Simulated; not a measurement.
# Nb3Te8Mo: what a guessed cell relaxes into, part 2 of 2

Where does this trial cell of Nb3Te8Mo go when cell and atoms are let free, and does the end survive a random kick?

DFT PBE, scalar-relativistic, plane waves, PAW. The steps go on from the part before.

## Step 6: Kicked and relaxed without symmetry

Atoms are moved at random (σ = 0.1 Å a coordinate) and the cell is strained at random (σ = 1.5 % a component).

Input file input.yaml:

```yaml
crystal:
  lattice:
    - [3.5754382235, -0.0081895683, -0.0087331547]
    - [-1.7948114859, 3.1941650027, 0.0038235577]
    - [-0.0716830092, -0.0051467132, 29.7646943714]
  atoms:
    - { symbol: Nb, position: [0.0206668198, -0.0180462149, 0.745890053] }
    - { symbol: Nb, position: [0.0091080604, -0.0013682746, 0.2450913173] }
    - { symbol: Nb, position: [0.0272084205, 0.0575615448, 0.5033960878] }
    - { symbol: Te, position: [0.6209466631, 0.2883270985, 0.9436037688] }
    - { symbol: Te, position: [0.6427308999, 0.3369301504, 0.188455768] }
    - { symbol: Te, position: [0.6328444122, 0.3187386806, 0.4374650689] }
    - { symbol: Te, position: [0.6461234109, 0.3099852386, 0.6850961869] }
    - { symbol: Te, position: [0.375752736, 0.7020545807, 0.8131724613] }
    - { symbol: Te, position: [0.3779176033, 0.6793874556, 0.0594766098] }
    - { symbol: Te, position: [0.3238012728, 0.6424496488, 0.3092385018] }
    - { symbol: Te, position: [0.3625737752, 0.6871556255, 0.5658168711] }
    - { symbol: Mo, position: [-0.039674074, -0.0031755341, 0.0032973052] }
basis:
  ecutwfc: 420
kpoints:
  mp_grid: { grid: [6, 6, 1] }
hamiltonian:
  xc: pbe
scf:
  occupations: { method: gaussian, width: 0.2 }
  lower_state_search: "off"
output:
  forces: true
  stress: true
  eigenvalues: true
relax:
  adjacent_minimum: "off"
  f_tol: 0.025
  max_steps: 60
  cell: { stress_tol: 0.25 }
```

Run with:

```sh
$ dft run input.yaml --threads 4 --pin off --max-ram 8192MiB --backend cpu --events-out ev --progress --plain --runs-dir out
```

The program printed:

```text
Warning: RAYON_NUM_THREADS=4 ignored (pool sized by the plan → 4); use --threads N
Engine: dft, aarch64-unknown-linux-gnu
Pseudopotentials: kind: paw
Pseudopotential: Nb, paw, valence charge 13, recommended cutoff 420 eV (normal), Nb.paw
Pseudopotential: Te, paw, valence charge 16, recommended cutoff 420 eV (normal), Te.paw
Pseudopotential: Mo, paw, valence charge 14, recommended cutoff 420 eV (normal), Mo.paw
Functional definition: PBE
  parameter kappa = 0.804
  parameter beta = 0.06672455060314922
  exchange = pbe_x(kappa = kappa, mu = beta*pi^2/3)
  correlation = pbe_c(beta = beta)
Crystal: 12 atoms, lattice volume = 339.489 Å³
Basis set: ecut = 420 eV, 6557 PW (Γ), exchange–correlation on 48×50×400 points (8 copies of the dense FFT grid, shifted against one another)
Bands: 109, of which v1, the nominal top of the filled ones, is band 91 counted from 1 (90 counted from 0)
Symmetry: 1 space group operations
Space group: P1 (ITA 1), of the structure as read, at distance tolerance 7.0e-5 Å
k-points: 20 of 36 (time reversal used)
Non-local potential: Nb, projectors of the file, l = 0: 3, l = 1: 2, l = 2: 2, l = 3: 1
Non-local potential: Te, projectors of the file, l = 0: 2, l = 1: 2, l = 2: 2, l = 3: 2
Non-local potential: Mo, projectors of the file, l = 0: 3, l = 1: 2, l = 2: 2, l = 3: 1
PAW form: soft (Blöchl's): semilocal exchange-correlation on the pseudo side does not see the compensation charge
PAW one-centre angular grid: Nb, 590 points (default); XC on 64 Gauss nodes
PAW one-centre angular grid: Te, 590 points (default); XC on 64 Gauss nodes
PAW one-centre angular grid: Mo, 590 points (default); XC on 64 Gauss nodes
Initial density: superposition of atomic densities (neutral atoms: chi_scale 0, normalization atom), corrected by the library's trained network
Initial wavefunctions: pseudopotential atomic-orbital guess
Functional: x = pbe(κ = 0.804, μ = 0.2195149727645171), c = pbe(β = 0.06672455060314922)
SCF iter   1: F=—  HF=-74455.670858 eV  |F-HF|=—  |Δ(HF+E_count)|=         —  Δρ=3.98e-3  dr2=4.15e-1  ethr=1.77e-3  ⟨swp⟩=6.4  Hψ=7919  notcnv=0
preconditioner: auto → LDOS  [metal: Δε(μ)=0.013 eV  Ē_g=6.857 eV  σ=0.200 eV  W_gap=0.04  n_scr=100 (ndim 8)  ℏωp=16.7 eV  f_vac=0.067  D(μ)=9.11/eV (n_scr^D=74)  β→1.0]
SCF iter   2: F=—  HF=-74455.666594 eV  |F-HF|=—  |Δ(HF+E_count)|=   4.26e-3  Δρ=1.72e-3  dr2=2.84e-2  ethr=2.29e-4  ⟨swp⟩=1.1  Hψ=2521  notcnv=0
SCF iter   3: F=—  HF=-74455.664003 eV  |F-HF|=—  |Δ(HF+E_count)|=   2.59e-3  Δρ=8.88e-4  dr2=1.25e-2  ethr=1.57e-5  ⟨swp⟩=2.0  Hψ=3710  notcnv=0
SCF iter   4: F=—  HF=-74455.663137 eV  |F-HF|=—  |Δ(HF+E_count)|=   8.67e-4  Δρ=2.74e-4  dr2=1.07e-3  ethr=6.89e-6  ⟨swp⟩=2.0  Hψ=2989  notcnv=0
SCF iter   5: F=—  HF=-74455.663052 eV  |F-HF|=—  |Δ(HF+E_count)|=   8.44e-5  Δρ=6.18e-5  dr2=4.78e-5  ethr=5.90e-7  ⟨swp⟩=2.0  Hψ=2363  notcnv=0
SCF iter   6: F=—  HF=-74455.662805 eV  |F-HF|=—  |Δ(HF+E_count)|=   2.48e-4  Δρ=1.74e-5  dr2=1.31e-6  ethr=2.64e-8  ⟨swp⟩=2.2  Hψ=3719  notcnv=0
SCF iter   7: F=—  HF=-74455.662805 eV  |F-HF|=—  |Δ(HF+E_count)|=   7.91e-8  Δρ=5.26e-6  dr2=2.00e-7  ethr=7.26e-10  ⟨swp⟩=2.0  Hψ=3792  notcnv=0
SCF iter   8: F=-74455.662805 eV  HF=-74455.662805 eV  |F-HF|=1.40e-8  |Δ(HF+E_count)|=   1.01e-8  Δρ=1.50e-6  dr2=1.77e-8  ethr=5.52e-11  ⟨swp⟩=11.9  Hψ=9912  notcnv=0
SCF 1 converged in 8 iterations: F = -74455.662805 eV  dr2 = 1.77e-8
relax step   1: F+E_penalty+E_count = -74455.66280486 eV  Δ(F+E_penalty+E_count) = +0.000e0 eV  max|allowed force component| = 2.254e0 eV/Å  Δτ_max = 0.0000 Å  P = +2.488 GPa  Ω = 339.489 Å³  (8 SCF iters, dr2 threshold 1.00e-7 eV, accepted)
[... 15 lines left out ...]
relax step   2: F+E_penalty+E_count = -74456.45560515 eV  Δ(F+E_penalty+E_count) = -7.928e-1 eV  max|allowed force component| = 1.660e0 eV/Å  Δτ_max = 0.1947 Å  P = -1.625 GPa  Ω = 346.558 Å³  energy of the carried Pulay correction = -1.133e-3 eV  (8 SCF iters, dr2 threshold 1.20e-6 eV, accepted)
[... 11 lines left out ...]
relax step   3: F+E_penalty+E_count = -74456.68366902 eV  Δ(F+E_penalty+E_count) = -2.281e-1 eV  max|allowed force component| = 1.069e-1 eV/Å  Δτ_max = 0.1643 Å  P = -0.235 GPa  Ω = 348.231 Å³  energy of the carried Pulay correction = -1.397e-3 eV  (7 SCF iters, dr2 threshold 1.20e-6 eV, accepted)
[... 12 lines left out ...]
relax step   4: F+E_penalty+E_count = -74456.68990357 eV  Δ(F+E_penalty+E_count) = -6.235e-3 eV  max|allowed force component| = 8.302e-3 eV/Å  Δτ_max = 0.0233 Å  P = -0.064 GPa  Ω = 345.875 Å³  energy of the carried Pulay correction = -1.024e-3 eV  (7 SCF iters, dr2 threshold 7.41e-7 eV, accepted)
[... 10 lines left out ...]
relax step   5: F+E_penalty+E_count = -74456.69093439 eV  Δ(F+E_penalty+E_count) = -1.031e-3 eV  max|allowed force component| = 8.259e-3 eV/Å  Δτ_max = 0.0000 Å  P = -0.065 GPa  Ω = 345.875 Å³  stress off target by 9.59e-2 GPa  SCF on the basis re-selected at this cell (its energy is not comparable with the rows above)  (5 SCF iters)
basis re-selected at this cell: Δ(F+E_penalty+E_count) = -1.031e-3 eV, ΔP = -0.001 GPa vs the last step (what re-selecting the basis moved, of the pressure what is left beyond the Pulay correction that the steps carried, after the strain that the cell walked since its last selection, with what the two solves' SCF thresholds leave and, on support functions, any second-order correction that the steps lacked; it is no measure of the basis error at this ecutwfc). The dense FFT grid was sized anew with the basis: this SCF ran on 25×25×216 points, the steps before it on 24×25×200, so part of this shift can come from that change (see relax.cell in the input reference). This SCF's stress stands 9.59e-2 GPa from its target on what of the cell is left free (relax.cell.stress_tol is 2.50e-1 GPa) and its largest allowed force component is 8.26e-3 eV/Å (relax.f_tol is 2.50e-2 eV/Å): within both
SCF converged after 5 iterations
Free energy (F): -74456.690934 eV
Harris-Foulkes:  -74456.690934 eV  (|F-HF|=1.54e-9)
Internal energy: -74456.533620 eV  (E = F + TS)
E sigma→0 (E₀):  -74456.612277 eV
Entropy (-TS):   -0.157314 eV (-13.110 meV/atom)
Fermi energy:    10.602743 eV
--- Per-component energies (eV) ---
  E_band       = -2590.535615
  E_kinetic    = 3063.088464
  E_local      = -16402.159156  (includes V_loc(G=0)·N_el)
  E_nonlocal   = -1976.974222
  E_hartree    = 8966.154114
  E_xc         = -1701.887290
  E_vxc        = -1697.766043  (∫ρ·V_xc dr)
  E_paw        = -49722.578795  (= ΣΔE_a)
  E_vpaw       = -3509.030607  (= ΣTr[D̂ρ^β])
  E_aug_tail   = -0.001567  (compensation charges beyond the density's cutoff)
  E_ewald      = -16682.175169
  E_smearing   = -0.157314  (= −TS)
  E_closure    = -0.000000  (closes the sum)
  Σ components = -74456.690934   (vs F -74456.690934, Δ=0.00e0)
--- Forces (eV/Å), atoms counted from 1 ---
  atom   1  Nb    -0.00098083     0.00091533    -0.00055126
  atom   2  Nb     0.00039059     0.00037375     0.00334861
  atom   3  Nb     0.00040817    -0.00170300    -0.00011176
  atom   4  Te     0.00127480     0.00001440    -0.00825920
  atom   5  Te     0.00079013     0.00115557    -0.00605418
  atom   6  Te     0.00134329    -0.00071077    -0.00567867
  atom   7  Te     0.00020138     0.00093063    -0.00622940
  atom   8  Te    -0.00168433    -0.00039791     0.00427958
  atom   9  Te    -0.00022904     0.00022597     0.00806087
  atom  10  Te    -0.00137335    -0.00017044     0.00543813
  atom  11  Te    -0.00059622    -0.00160640     0.00525092
  atom  12  Mo     0.00045538     0.00097284     0.00050570
  max |Σ_I F_I| component: 6.47e-7 eV/Å
--- Stress (GPa, compression-positive) ---
       -0.093698      -0.000668       0.010594
       -0.000668      -0.084733       0.014320
        0.010594       0.014320      -0.016971
  P = ⅓ Tr σ = -0.0651 GPa (-0.651 kbar)
--- Band table (eV; the first three rows and the last of 20) ---
  k-point 0: bands = ["-50.8589", "-44.7656", "-44.7656", "-44.7654", "-26.5768", "-26.5767", "-26.5671", "-26.5671", "-26.5074", "-26.5074", "-26.5013", "-26.5013", "-26.4764", "-26.4753", "-26.2015", "-26.2014", "-26.2011", "-26.2011", "-26.1935", "-26.1935", "-26.1933", "-26.1932", "-26.1898", "-26.1897", "-26.1876", "-26.1875", "-26.1533", "-26.1533", "-26.1529", "-26.1529", "-26.1459", "-26.1458", "-26.1455", "-26.1455", "-26.1413", "-26.1413", "-26.1404", "-26.1404", "-26.1332", "-26.1328", "-26.1259", "-26.1256", "-26.1214", "-26.1204", "-24.9196", "-24.9195", "-24.8968", "-20.8056", "-20.8056", "-20.8055", "-20.8055", "-20.8043", "-20.8034", "-20.8033", "-20.8018", "-20.8018", "-2.3099", "-1.9961", "-1.9603", "-1.8908", "-1.4805", "-1.2423", "-1.1766", "-1.0919", "5.0979", "5.4083", "5.5189", "5.9180", "7.5981", "7.8834", "7.8847", "8.3430", "8.3482", "8.6274", "8.6290", "8.6297", "8.6310", "8.6374", "8.6382", "9.2875", "9.6649", "9.7175", "9.7186", "10.2207", "10.4750", "10.6591", "10.6860", "10.6863", "10.6871", "10.6874", "10.6892", "10.6902", "11.4665", "11.4698", "11.7156", "11.7197", "11.7386", "11.7405", "11.7725", "11.7754", "13.8192", "13.8212", "14.2545", "14.2589", "14.3013", "14.3017", "14.3567", "14.3623", "15.4767"]
[... 3 lines left out ...]
--- Relaxed structure (4 steps of the walk, 4 accepted, 1 SCFs on fresh bases) ---
  F+E_penalty+E_count = -74456.69093439 eV   max|allowed force component| = 8.259e-3 eV/Å   (the final SCF, on the basis selected at the relaxed cell)
  cell:  # Å, volume = 345.8751 Å³
    - [3.6389803835693053, -0.0002558035504573648, -0.011047341969819515]
    - [-1.8197368970414793, 3.151788916765195, -0.002924567860028065]
    - [-0.09144109926626309, -0.0789745099738721, 30.158319621025537]
  atoms:
    - { symbol: Nb, position: [0.010940173253235104, -8.639734290488005e-5, 0.7502548521869784] }
    - { symbol: Nb, position: [-0.006299267127397137, -0.004600173828483229, 0.24964627924162544] }
    - { symbol: Nb, position: [0.006543333044450057, 0.014914673069621211, 0.5000537170649948] }
    - { symbol: Te, position: [0.6510711858817516, 0.3201694587516466, 0.9403434636257179] }
    - { symbol: Te, position: [0.6557119453368633, 0.32556910295031255, 0.1877760705748115] }
    - { symbol: Te, position: [0.6685404437657314, 0.3451292975583853, 0.4381784592863253] }
    - { symbol: Te, position: [0.6730061598682509, 0.3302237909984881, 0.6883785420053186] }
    - { symbol: Te, position: [0.34884462837807223, 0.6696301584395017, 0.8121321443812577] }
    - { symbol: Te, position: [0.32657575431351543, 0.6594079077677, 0.059739482531020204] }
    - { symbol: Te, position: [0.3317360653794056, 0.6652355142010153, 0.3115292811255781] }
    - { symbol: Te, position: [0.34452948093658026, 0.6846532796530068, 0.5619267507529552] }
    - { symbol: Mo, position: [-0.011199902930457762, -0.01024661231828827, 4.095712341666547e-5] }
```

Run time: 2.5 min. Hardware: 4 threads of Arm Neoverse V1, shared host; peak memory 1.4 GiB.

The steps of the relaxation:

```
step  E - E(step 1) (eV/cell)  largest force component (eV/Å)  pressure (GPa)  volume (Å³)
   1                   0.0000                          2.2540            2.49       339.49
   2                  -0.7928                          1.6601           -1.62       346.56
   3                  -1.0209                          0.1069           -0.24       348.23
   4                  -1.0271                          0.0083           -0.06       345.88
   5                  -1.0281                          0.0083           -0.07       345.88
```

Step 1 is the start. Step 5 repeats the geometry before it on a plane-wave basis chosen anew for that cell, so its energy need not be comparable with the rows above.

|  | before | after | change |
| --- | --- | --- | --- |
| a (Å) | 3.575 | 3.639 | +1.8 % |
| b (Å) | 3.664 | 3.639 | -0.7 % |
| c (Å) | 29.765 | 30.159 | +1.3 % |
| α (°) | 89.88 | 90.09 | +0.2 % |
| β (°) | 90.28 | 90.35 | +0.1 % |
| γ (°) | 119.46 | 120.00 | +0.5 % |
| volume (Å³/atom) | 28.29 | 28.82 | +1.9 % |
| shortest distance (Å) | 2.476 | 2.767 | +11.8 % |
| space group (0.01 Å) | P1 | P1 | same |

Against the unmoved cell on the same mesh the energy changed by -0.2 meV/atom and the volume by +0.4 %. At a tolerance of 0.1 Å, which suits this loose relaxation, its space group is P1.

## Step 7: Summary of results

This closing draws on all 2 parts.

| quantity | value |
| --- | --- |
| symmetry at the end (tolerance 0.05 Å) | space group P-3m1 (No. 164) |
| conventional cell | a = 3.646 Å, b = 3.646 Å, c = 29.927 Å, α = 90.00°, β = 90.00°, γ = 120.00° |
| volume | 28.71 Å³/atom |
| energy over the elements | -0.34 eV/atom |
| gap on the mesh | none (metal) |

In words: The space group P-3m1 (No. 164) is kept, at nearly the size of the first guess. It lies below the elements, which doesn't yet make it stable: competing phases were not computed in this session. The kick test gives no clear verdict at this accuracy. The runs treat Te without spin-orbit coupling. Where a structure here is layered, its layers are held mostly by dispersion, which this level lacks, so their spacing and the stiffness across them are unreliable there. Other magnetic orders were not searched.
